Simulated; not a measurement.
# GaB2: a trial structure relaxed, part 2 of 3

Where does GaB2 go from the start given, 2H molybdenite type (P6_3/mmc, No. 194)?

DFT PBE, scalar-relativistic, plane waves, PAW.

### 4 The relaxation

input.yaml

```yaml
crystal:
  lattice:
    - [3.0700603726, 0.0, 0.0]
    - [-1.5350301863, 2.6587502738, 0.0]
    - [0.0, 0.0, 7.7937367023]
  atoms:
    - { symbol: Ga, position: [0.3333333333, 0.6666666667, 0.25] }
    - { symbol: Ga, position: [0.6666666667, 0.3333333333, 0.75] }
    - { symbol: B, position: [0.3333333333, 0.6666666667, 0.5141806855] }
    - { symbol: B, position: [0.6666666667, 0.3333333333, 0.0141806855] }
    - { symbol: B, position: [0.3333333333, 0.6666666667, 0.9858193145] }
    - { symbol: B, position: [0.6666666667, 0.3333333333, 0.4858193145] }
basis:
  ecutwfc: 420
kpoints:
  mp_grid: { grid: [12, 12, 6] }
hamiltonian:
  xc: pbe
scf:
  occupations: { method: gaussian, width: 0.1 }
output:
  forces: true
  stress: true
  eigenvalues: true
relax:
  adjacent_minimum: "off"
  f_tol: 0.01
  max_steps: 80
  cell: { stress_tol: 0.05 }
```

The run is started by

```bash
dft run input.yaml --threads 1 --pin off --max-ram 2560MiB --backend cpu --events-out ev --progress --plain --runs-dir out
```

The log of the run:

```text
Warning: RAYON_NUM_THREADS=1 ignored (pool sized by the plan → 1); use --threads N
Engine: dft, aarch64-unknown-linux-gnu
Pseudopotentials: kind: paw
Pseudopotential: Ga, paw, valence charge 13, recommended cutoff 420 eV (normal), Ga.paw
Pseudopotential: B, paw, valence charge 3, recommended cutoff 420 eV (normal), B.paw
Functional definition: PBE
  parameter kappa = 0.804
  parameter beta = 0.06672455060314922
  exchange = pbe_x(kappa = kappa, mu = beta*pi^2/3)
  correlation = pbe_c(beta = beta)
Crystal: 6 atoms, lattice volume = 63.617 Å³
Basis set: ecut = 420 eV, 1227 PW (Γ), exchange–correlation on 48×48×108 points (8 copies of the dense FFT grid, shifted against one another)
Bands: 25, of which v1, the nominal top of the filled ones, is band 19 counted from 1 (18 counted from 0)
Symmetry: 24 space group operations
Space group: P63/mmc (ITA 194), of the structure as read, at distance tolerance 4.0e-5 Å
k-points: 76 of 864
Non-local potential: Ga, projectors of the file, l = 0: 2, l = 1: 2, l = 2: 3, l = 3: 1
Non-local potential: B, projectors of the file, l = 0: 2, l = 1: 2, l = 2: 1
PAW form: soft (Blöchl's): semilocal exchange-correlation on the pseudo side does not see the compensation charge
PAW one-centre angular grid: Ga, 590 points (default); XC on 64 Gauss nodes
PAW one-centre angular grid: B, 110 points (default); XC on 64 Gauss nodes
Initial density: superposition of atomic densities (neutral atoms: chi_scale 0, normalization atom), corrected by the library's trained network
Initial wavefunctions: pseudopotential atomic-orbital guess
Functional: x = pbe(κ = 0.804, μ = 0.2195149727645171), c = pbe(β = 0.06672455060314922)
SCF iter   1: F=—  HF=-8186.865763 eV  |F-HF|=—  |Δ(HF+E_count)|=         —  Δρ=2.71e-3  dr2=4.68e-3  ethr=1.77e-3  ⟨swp⟩=5.8  Hψ=8099  notcnv=0  defer=7
preconditioner: auto → Kerker (q_TF=auto, 2.504 Å⁻¹)  [metal: Δε(μ)=0.020 eV  Ē_g=14.652 eV  σ=0.100 eV  W_gap=0.11  n_scr=24 (ndim 8)  ℏωp=28.7 eV  f_vac=0.000  D(μ)=1.96/eV (n_scr^D=4)]
SCF iter   2: F=—  HF=-8186.865210 eV  |F-HF|=—  |Δ(HF+E_count)|=   5.53e-4  Δρ=1.81e-3  dr2=2.33e-3  ethr=1.23e-5  ⟨swp⟩=2.1  Hψ=3213  notcnv=0  defer=7
SCF iter   3: F=—  HF=-8186.865981 eV  |F-HF|=—  |Δ(HF+E_count)|=   7.71e-4  Δρ=9.86e-4  dr2=5.21e-4  ethr=6.14e-6  ⟨swp⟩=2.1  Hψ=3096  notcnv=0  defer=7
SCF iter   4: F=—  HF=-8186.865522 eV  |F-HF|=—  |Δ(HF+E_count)|=   4.60e-4  Δρ=2.78e-4  dr2=3.17e-5  ethr=1.37e-6  ⟨swp⟩=2.5  Hψ=3030  notcnv=0  defer=7
SCF iter   5: F=—  HF=-8186.865559 eV  |F-HF|=—  |Δ(HF+E_count)|=   3.75e-5  Δρ=1.02e-4  dr2=4.49e-6  ethr=8.33e-8  ⟨swp⟩=2.0  Hψ=3142  notcnv=0  defer=7
SCF iter   6: F=—  HF=-8186.865564 eV  |F-HF|=—  |Δ(HF+E_count)|=   5.23e-6  Δρ=2.57e-5  dr2=2.42e-7  ethr=1.18e-8  ⟨swp⟩=2.0  Hψ=3226  notcnv=0  defer=7
SCF iter   7: F=-8186.865564 eV  HF=-8186.865564 eV  |F-HF|=2.32e-9  |Δ(HF+E_count)|=   1.03e-7  Δρ=3.56e-6  dr2=7.24e-9  ethr=2.63e-10  ⟨swp⟩=7.2  Hψ=7563  notcnv=0
SCF 1 converged in 7 iterations: F = -8186.865564 eV  dr2 = 7.24e-9
relax step   1: F+E_penalty+E_count = -8186.86556448 eV  Δ(F+E_penalty+E_count) = +0.000e0 eV  max|allowed force component| = 5.523e-2 eV/Å  Δτ_max = 0.0000 Å  P = +1.200 GPa  Ω = 63.617 Å³  (7 SCF iters, dr2 threshold 1.00e-7 eV, accepted)
Crystal: 6 atoms, lattice volume = 63.937 Å³
Basis set: ecut = 420 eV, 1239 PW (Γ), exchange–correlation on 48×48×108 points (8 copies of the dense FFT grid, shifted against one another)
Initial density: handed on by an earlier stage of this run
Initial wavefunctions: those handed on with the density
iter 1 solved again at ethr=1.07e-5 eV; its pass at ethr=3.10e-3 eV (dr2=4.07e-3 eV) is discarded
SCF iter   1: F=—  HF=-8186.883090 eV  |F-HF|=—  |Δ(HF+E_count)|=         —  Δρ=1.79e-3  dr2=4.04e-3  ethr=1.07e-5  ⟨swp⟩=2.2  Hψ=9729  notcnv=0
preconditioner: auto → Kerker (q_TF=auto, 2.502 Å⁻¹)  [metal: Δε(μ)=0.015 eV  Ē_g=14.614 eV  σ=0.100 eV  W_gap=0.08  n_scr=24 (ndim 8)  ℏωp=28.6 eV  f_vac=0.000  D(μ)=2.39/eV (n_scr^D=24)]
SCF iter   2: F=—  HF=-8186.882363 eV  |F-HF|=—  |Δ(HF+E_count)|=   7.27e-4  Δρ=1.01e-3  dr2=1.05e-3  ethr=1.06e-5  ⟨swp⟩=1.1  Hψ=1904  notcnv=0
SCF iter   3: F=—  HF=-8186.882154 eV  |F-HF|=—  |Δ(HF+E_count)|=   2.09e-4  Δρ=4.18e-4  dr2=1.09e-4  ethr=2.76e-6  ⟨swp⟩=2.0  Hψ=3038  notcnv=0
SCF iter   4: F=—  HF=-8186.882097 eV  |F-HF|=—  |Δ(HF+E_count)|=   5.72e-5  Δρ=1.38e-4  dr2=1.08e-5  ethr=2.87e-7  ⟨swp⟩=2.0  Hψ=3295  notcnv=0
SCF iter   5: F=-8186.882096 eV  HF=-8186.882096 eV  |F-HF|=2.69e-7  |Δ(HF+E_count)|=   1.02e-6  Δρ=3.33e-5  dr2=5.67e-7  ethr=1.58e-9  ⟨swp⟩=3.9  Hψ=8697  notcnv=0
SCF 2 converged in 5 iterations: F = -8186.882096 eV  dr2 = 5.67e-7
relax step   2: F+E_penalty+E_count = -8186.88209575 eV  Δ(F+E_penalty+E_count) = -1.653e-2 eV  max|allowed force component| = 3.863e-2 eV/Å  Δτ_max = 0.0059 Å  P = +0.950 GPa  Ω = 63.937 Å³  energy of the carried Pulay correction = -4.041e-4 eV  (5 SCF iters, dr2 threshold 6.00e-7 eV, accepted)
Crystal: 6 atoms, lattice volume = 64.211 Å³
iter 1 solved again at ethr=1.02e-5 eV; its pass at ethr=3.10e-3 eV (dr2=3.86e-3 eV) is discarded
SCF iter   1: F=—  HF=-8186.902241 eV  |F-HF|=—  |Δ(HF+E_count)|=         —  Δρ=1.82e-3  dr2=3.76e-3  ethr=1.02e-5  ⟨swp⟩=1.6  Hψ=9673  notcnv=0
preconditioner: auto → Kerker (q_TF=auto, 2.500 Å⁻¹)  [metal: Δε(μ)=0.020 eV  Ē_g=14.568 eV  σ=0.100 eV  W_gap=0.11  n_scr=12 (ndim 8)  ℏωp=28.6 eV  f_vac=0.000  D(μ)=2.33/eV (n_scr^D=24)]
SCF iter   2: F=—  HF=-8186.901600 eV  |F-HF|=—  |Δ(HF+E_count)|=   6.41e-4  Δρ=1.08e-3  dr2=1.06e-3  ethr=9.90e-6  ⟨swp⟩=1.0  Hψ=1901  notcnv=0
SCF iter   3: F=—  HF=-8186.901408 eV  |F-HF|=—  |Δ(HF+E_count)|=   1.93e-4  Δρ=4.08e-4  dr2=9.89e-5  ethr=2.78e-6  ⟨swp⟩=2.0  Hψ=2980  notcnv=0
SCF iter   4: F=—  HF=-8186.901345 eV  |F-HF|=—  |Δ(HF+E_count)|=   6.22e-5  Δρ=1.29e-4  dr2=9.90e-6  ethr=2.60e-7  ⟨swp⟩=2.0  Hψ=3306  notcnv=0
SCF iter   5: F=-8186.901345 eV  HF=-8186.901345 eV  |F-HF|=8.95e-8  |Δ(HF+E_count)|=   8.13e-7  Δρ=3.21e-5  dr2=5.80e-7  ethr=1.58e-9  ⟨swp⟩=4.1  Hψ=9037  notcnv=0
SCF 3 converged in 5 iterations: F = -8186.901345 eV  dr2 = 5.80e-7
relax step   3: F+E_penalty+E_count = -8186.90134455 eV  Δ(F+E_penalty+E_count) = -1.925e-2 eV  max|allowed force component| = 3.458e-2 eV/Å  Δτ_max = 0.0066 Å  P = +0.853 GPa  Ω = 64.211 Å³  energy of the carried Pulay correction = -7.484e-4 eV  (5 SCF iters, dr2 threshold 6.00e-7 eV, accepted)
[... from here on, the SCF cycles and remarks between the steps are left out ...]
relax step   4: F+E_penalty+E_count = -8186.91923174 eV  Δ(F+E_penalty+E_count) = -1.789e-2 eV  max|allowed force component| = 3.072e-2 eV/Å  Δτ_max = 0.0068 Å  P = +0.735 GPa  Ω = 64.480 Å³  energy of the carried Pulay correction = -1.084e-3 eV  (6 SCF iters, dr2 threshold 6.00e-7 eV, accepted)
relax step   5: F+E_penalty+E_count = -8186.94158311 eV  Δ(F+E_penalty+E_count) = -2.235e-2 eV  max|allowed force component| = 3.049e-2 eV/Å  Δτ_max = 0.0186 Å  P = -0.084 GPa  Ω = 65.615 Å³  energy of the carried Pulay correction = -2.486e-3 eV  (7 SCF iters, dr2 threshold 6.00e-7 eV, accepted)
relax step   6: F+E_penalty+E_count = -8186.94378995 eV  Δ(F+E_penalty+E_count) = -2.207e-3 eV  max|allowed force component| = 1.748e-1 eV/Å  Δτ_max = 0.0377 Å  P = +2.169 GPa  Ω = 65.876 Å³  energy of the carried Pulay correction = -2.806e-3 eV  (6 SCF iters, dr2 threshold 6.00e-7 eV, accepted)
relax step   7: F+E_penalty+E_count = -8186.95252551 eV  Δ(F+E_penalty+E_count) = -8.736e-3 eV  max|allowed force component| = 2.489e-2 eV/Å  Δτ_max = 0.0136 Å  P = -0.468 GPa  Ω = 66.833 Å³  energy of the carried Pulay correction = -3.965e-3 eV  (6 SCF iters, dr2 threshold 6.00e-7 eV, accepted)
relax step   8: F+E_penalty+E_count = -8186.95321604 eV  Δ(F+E_penalty+E_count) = -6.905e-4 eV  max|allowed force component| = 1.762e-3 eV/Å  Δτ_max = 0.0005 Å  P = +0.024 GPa  Ω = 66.574 Å³  energy of the carried Pulay correction = -3.653e-3 eV  (6 SCF iters, dr2 threshold 5.95e-7 eV, accepted)
relax step   9: F+E_penalty+E_count = -8186.95317947 eV  Δ(F+E_penalty+E_count) = +3.657e-5 eV  max|allowed force component| = 8.995e-5 eV/Å  Δτ_max = 0.0004 Å  P = +0.002 GPa  Ω = 66.607 Å³  energy of the carried Pulay correction = -3.693e-3 eV  (6 SCF iters, dr2 threshold 1.02e-8 eV, accepted)
relax step  10: F+E_penalty+E_count = -8186.96086549 eV  Δ(F+E_penalty+E_count) = -7.686e-3 eV  max|allowed force component| = 1.843e-3 eV/Å  Δτ_max = 0.0000 Å  P = +0.101 GPa  Ω = 66.607 Å³  stress off target by 2.56e-1 GPa  SCF on the basis re-selected at this cell (its energy is not comparable with the rows above)  (6 SCF iters)
relax step  11: F+E_penalty+E_count = -8186.96090848 eV  Δ(F+E_penalty+E_count) = -4.299e-5 eV  max|allowed force component| = 7.600e-4 eV/Å  Δτ_max = 0.0019 Å  P = +0.010 GPa  Ω = 66.739 Å³  energy of the carried Pulay correction = -1.215e-4 eV  (5 SCF iters, dr2 threshold 1.63e-7 eV, accepted)
relax step  12: F+E_penalty+E_count = -8186.96089950 eV  Δ(F+E_penalty+E_count) = +8.983e-6 eV  max|allowed force component| = 3.087e-5 eV/Å  Δτ_max = 0.0005 Å  P = +0.002 GPa  Ω = 66.769 Å³  energy of the carried Pulay correction = -1.455e-4 eV  (5 SCF iters, dr2 threshold 1.14e-8 eV, accepted)
iter 1 solved again at ethr=3.47e-7 eV; its pass at ethr=3.10e-3 eV (dr2=1.32e-4 eV) is discarded
SCF iter   1: F=—  HF=-8186.961048 eV  |F-HF|=—  |Δ(HF+E_count)|=         —  Δρ=7.54e-6  dr2=9.05e-9  ethr=3.47e-7  ⟨swp⟩=2.6  Hψ=12165  notcnv=0
eigensolver tolerance schedule: the retry pair's looser diagonalisation over-reported the residual by 14555.58 of it (diagonalisation noise at an unbounded share of the residual, at the tolerance the schedule requests for it); recorded, not acted on — ethr = c·dr2/N_el stays at c = 1.0e-1
preconditioner: auto → Kerker (q_TF=auto, 2.484 Å⁻¹)  [metal: Δε(μ)=0.017 eV  Ē_g=14.221 eV  σ=0.100 eV  W_gap=0.09  n_scr=12 (ndim 8)  ℏωp=28.0 eV  f_vac=0.000  D(μ)=2.11/eV (n_scr^D=6)]
SCF iter   2: F=—  HF=-8186.961035 eV  |F-HF|=—  |Δ(HF+E_count)|=   1.31e-5  Δρ=5.22e-6  dr2=5.61e-9  ethr=2.38e-11  ⟨swp⟩=3.0  Hψ=4212  notcnv=0
SCF iter   3: F=—  HF=-8186.961035 eV  |F-HF|=—  |Δ(HF+E_count)|=   5.34e-9  Δρ=2.70e-6  dr2=1.54e-9  ethr=1.48e-11  ⟨swp⟩=2.0  Hψ=2660  notcnv=0
SCF iter   4: F=—  HF=-8186.961035 eV  |F-HF|=—  |Δ(HF+E_count)|=   2.10e-9  Δρ=1.19e-6  dr2=3.02e-10  ethr=4.07e-12  ⟨swp⟩=1.1  Hψ=1927  notcnv=0
SCF iter   5: F=-8186.961035 eV  HF=-8186.961035 eV  |F-HF|=3.82e-11  |Δ(HF+E_count)|=  5.81e-10  Δρ=3.22e-7  dr2=3.56e-11  ethr=1.00e-12  ⟨swp⟩=3.1  Hψ=7102  notcnv=0
SCF 13 converged in 5 iterations: F = -8186.961035 eV  dr2 = 3.56e-11
relax step  13: F+E_penalty+E_count = -8186.96103538 eV  Δ(F+E_penalty+E_count) = -1.359e-4 eV  max|allowed force component| = 7.308e-6 eV/Å  Δτ_max = 0.0000 Å  P = +0.001 GPa  Ω = 66.769 Å³  stress off target by 1.21e-2 GPa  SCF on the basis re-selected at this cell (its energy is not comparable with the rows above)  (5 SCF iters)
basis re-selected at this cell: Δ(F+E_penalty+E_count) = -1.359e-4 eV, ΔP = -0.001 GPa vs the last step (what re-selecting the basis moved, of the pressure what is left beyond the Pulay correction that the steps carried, after the strain that the cell walked since its last selection, with what the two solves' SCF thresholds leave and, on support functions, any second-order correction that the steps lacked; it is no measure of the basis error at this ecutwfc). This SCF's stress stands 1.21e-2 GPa from its target on what of the cell is left free (relax.cell.stress_tol is 5.00e-2 GPa) and its largest allowed force component is 7.31e-6 eV/Å (relax.f_tol is 1.00e-2 eV/Å): within both
SCF converged after 5 iterations
Free energy (F): -8186.961035 eV
Harris-Foulkes:  -8186.961035 eV  (|F-HF|=3.82e-11)
Internal energy: -8186.950474 eV  (E = F + TS)
E sigma→0 (E₀):  -8186.955755 eV
Entropy (-TS):   -0.010561 eV (-1.760 meV/atom)
Fermi energy:    9.105109 eV
--- Per-component energies (eV) ---
  E_band       = -39.804603
  E_kinetic    = 417.576669
  E_local      = -3926.319526  (includes V_loc(G=0)·N_el)
  E_nonlocal   = 896.126315
  E_hartree    = 1833.009685
  E_xc         = -264.886886
  E_vxc        = -265.880204  (∫ρ·V_xc dr)
  E_paw        = -4288.592534  (= ΣΔE_a)
  E_vpaw       = -827.326988  (= ΣTr[D̂ρ^β])
  E_aug_tail   = -0.000228  (compensation charges beyond the density's cutoff)
  E_ewald      = -2853.863968
  E_smearing   = -0.010561  (= −TS)
  E_closure    = -0.000000  (closes the sum)
  Σ components = -8186.961035   (vs F -8186.961035, Δ=0.00e0)
--- Forces (eV/Å), atoms counted from 1 ---
  atom   1  Ga     0.00000000    -0.00000000     0.00000000
  atom   2  Ga     0.00000000     0.00000000     0.00000000
  atom   3  B     -0.00000000    -0.00000000    -0.00000731
  atom   4  B     -0.00000000     0.00000000    -0.00000731
  atom   5  B     -0.00000000    -0.00000000     0.00000731
  atom   6  B      0.00000000     0.00000000     0.00000731
  max |Σ_I F_I| component: 9.25e-17 eV/Å
--- Stress (GPa, compression-positive) ---
       -0.004665       0.000000       0.000000
       -0.000000      -0.004665       0.000000
        0.000000       0.000000       0.012085
  P = ⅓ Tr σ = 0.0009 GPa (0.009 kbar)
--- Band table (eV; the first three rows and the last of 76) ---
  k-point 0: bands = ["-5.9674", "-5.8877", "-5.8079", "-5.8079", "-5.8078", "-5.8078", "-5.6547", "-5.6547", "-5.6493", "-5.6493", "-3.5751", "-2.4101", "-0.9089", "3.6485", "4.6392", "9.9862", "9.9862", "10.1990", "10.1990", "11.9874", "15.0568", "16.9379", "16.9379", "17.4064", "17.4064"]
  k-point 1: bands = ["-5.9617", "-5.8926", "-5.8079", "-5.8079", "-5.8078", "-5.8078", "-5.6543", "-5.6543", "-5.6497", "-5.6497", "-3.5320", "-2.5814", "-0.6275", "2.8518", "5.5341", "9.9996", "9.9996", "10.1839", "10.1839", "11.2143", "15.8690", "16.9677", "16.9677", "17.3727", "17.3727"]
  k-point 2: bands = ["-5.9463", "-5.9065", "-5.8079", "-5.8079", "-5.8078", "-5.8078", "-5.6533", "-5.6533", "-5.6506", "-5.6506", "-3.4024", "-2.8982", "0.0178", "1.8071", "6.8725", "9.8008", "10.0372", "10.0372", "10.1436", "10.1436", "17.0500", "17.0500", "17.2829", "17.2829", "17.3607"]
  k-point 75: bands = ["-5.7938", "-5.7938", "-5.7540", "-5.7540", "-5.7487", "-5.7487", "-5.7476", "-5.7476", "-5.7372", "-5.7372", "2.1047", "2.1047", "2.3321", "2.3321", "4.2366", "4.2366", "7.0372", "7.0372", "7.1548", "7.1548", "9.7234", "9.7234", "13.5682", "13.5682", "14.1055"]
--- Relaxed structure (11 steps of the walk, 11 accepted, 2 SCFs on fresh bases) ---
  F+E_penalty+E_count = -8186.96103538 eV   max|allowed force component| = 7.308e-6 eV/Å   (the final SCF, on the basis selected at the relaxed cell)
  cell:  # Å, volume = 66.7690 Å³
    - [3.00673789328742, 0.0, 0.0]
    - [-1.50336894664371, 2.60391139810821, 0.0]
    - [0.0, 0.0, 8.528121393561486]
  atoms:
    - { symbol: Ga, position: [0.33333333333333337, 0.6666666666666667, 0.25000000000000006] }
    - { symbol: Ga, position: [0.6666666666666667, 0.33333333333333337, 0.75] }
    - { symbol: B, position: [0.33333333333333337, 0.6666666666666667, 0.5058109041881261] }
    - { symbol: B, position: [0.6666666666666667, 0.33333333333333337, 0.005810904188125966] }
    - { symbol: B, position: [0.33333333333333337, 0.6666666666666667, 0.994189095811874] }
    - { symbol: B, position: [0.6666666666666667, 0.33333333333333337, 0.49418909581187404] }
```

It took 1.7 min on 1 thread of Arm Neoverse V1, shared host; peak memory 0.41 GiB.

Step by step:

| step | E - E(step 1) (eV/cell) | largest force component (eV/Å) | pressure (GPa) | volume (Å³) |
| --- | --- | --- | --- | --- |
| 1 | 0.0000 | 0.0552 | 1.20 | 63.62 |
| 2 | -0.0165 | 0.0386 | 0.95 | 63.94 |
| 3 | -0.0358 | 0.0346 | 0.85 | 64.21 |
| 4 | -0.0537 | 0.0307 | 0.74 | 64.48 |
| 5 | -0.0760 | 0.0305 | -0.08 | 65.61 |
| 6 | -0.0782 | 0.1748 | 2.17 | 65.88 |
| 7 | -0.0870 | 0.0249 | -0.47 | 66.83 |
| 8 | -0.0877 | 0.0018 | 0.02 | 66.57 |
| 9 | -0.0876 | 0.0001 | 0.00 | 66.61 |
| 10 | -0.0953 | 0.0018 | 0.10 | 66.61 |
| 11 | -0.0953 | 0.0008 | 0.01 | 66.74 |
| 12 | -0.0953 | 0.0000 | 0.00 | 66.77 |
| 13 | -0.0955 | 0.0000 | 0.00 | 66.77 |

Step 1 is the start. Steps 10, 13 each repeat the geometry before them on a plane-wave basis chosen anew, so the energy can jump there without any move.

|  | before | after | change |
| --- | --- | --- | --- |
| a (Å) | 3.070 | 3.007 | -2.1 % |
| b (Å) | 3.070 | 3.007 | -2.1 % |
| c (Å) | 7.794 | 8.528 | +9.4 % |
| volume (Å³/atom) | 10.60 | 11.13 | +5.0 % |
| shortest distance (Å) | 1.786 | 1.739 | -2.7 % |
| space group (0.01 Å) | P6_3/mmc | P6_3/mmc | same |

The run keeps the 24 symmetry operations of the start, so it could not have lowered the symmetry.

### 5 Reference for the rattle test

input.yaml

```yaml
crystal:
  lattice:
    - [3.0067378933, 0.0, 0.0]
    - [-1.5033689466, 2.6039113981, 0.0]
    - [0.0, 0.0, 8.5281213936]
  atoms:
    - { symbol: Ga, position: [0.3333333333, 0.6666666667, 0.25] }
    - { symbol: Ga, position: [0.6666666667, 0.3333333333, 0.75] }
    - { symbol: B, position: [0.3333333333, 0.6666666667, 0.5058109042] }
    - { symbol: B, position: [0.6666666667, 0.3333333333, 0.0058109042] }
    - { symbol: B, position: [0.3333333333, 0.6666666667, 0.9941890958] }
    - { symbol: B, position: [0.6666666667, 0.3333333333, 0.4941890958] }
basis:
  ecutwfc: 420
kpoints:
  mp_grid: { grid: [12, 12, 4] }
hamiltonian:
  xc: pbe
scf:
  occupations: { method: gaussian, width: 0.1 }
output:
  forces: true
  stress: true
  eigenvalues: true
```

The run is started by

```bash
dft run input.yaml --threads 1 --pin off --max-ram 2560MiB --backend cpu --events-out ev --progress --plain --runs-dir out
```

The log of the run, shortened:

```text
[...]
SCF converged after 7 iterations
Free energy (F): -8186.959694 eV
[...]
E sigma→0 (E₀):  -8186.954765 eV
Entropy (-TS):   -0.009859 eV (-1.643 meV/atom)
Fermi energy:    9.127797 eV
[...]
--- Forces (eV/Å), atoms counted from 1 ---
  atom   1  Ga     0.00000000    -0.00000000     0.00000000
  atom   2  Ga     0.00000000     0.00000000     0.00000000
  atom   3  B     -0.00000000    -0.00000000     0.00626901
  atom   4  B      0.00000000     0.00000000     0.00626901
  atom   5  B     -0.00000000    -0.00000000    -0.00626901
  atom   6  B      0.00000000     0.00000000    -0.00626901
[...]
--- Stress (GPa, compression-positive) ---
        0.269214      -0.000000       0.000000
        0.000000       0.269214       0.000000
        0.000000       0.000000      -0.888239
  P = ⅓ Tr σ = -0.1166 GPa (-1.166 kbar)
--- Band table (eV; the first three rows and the last of 57) ---
[... band rows left out ...]
[...]
```

Run time: 5.8 s. Hardware: 1 thread of Arm Neoverse V1, shared host; peak memory 0.36 GiB.

[end of part 2 of 3]
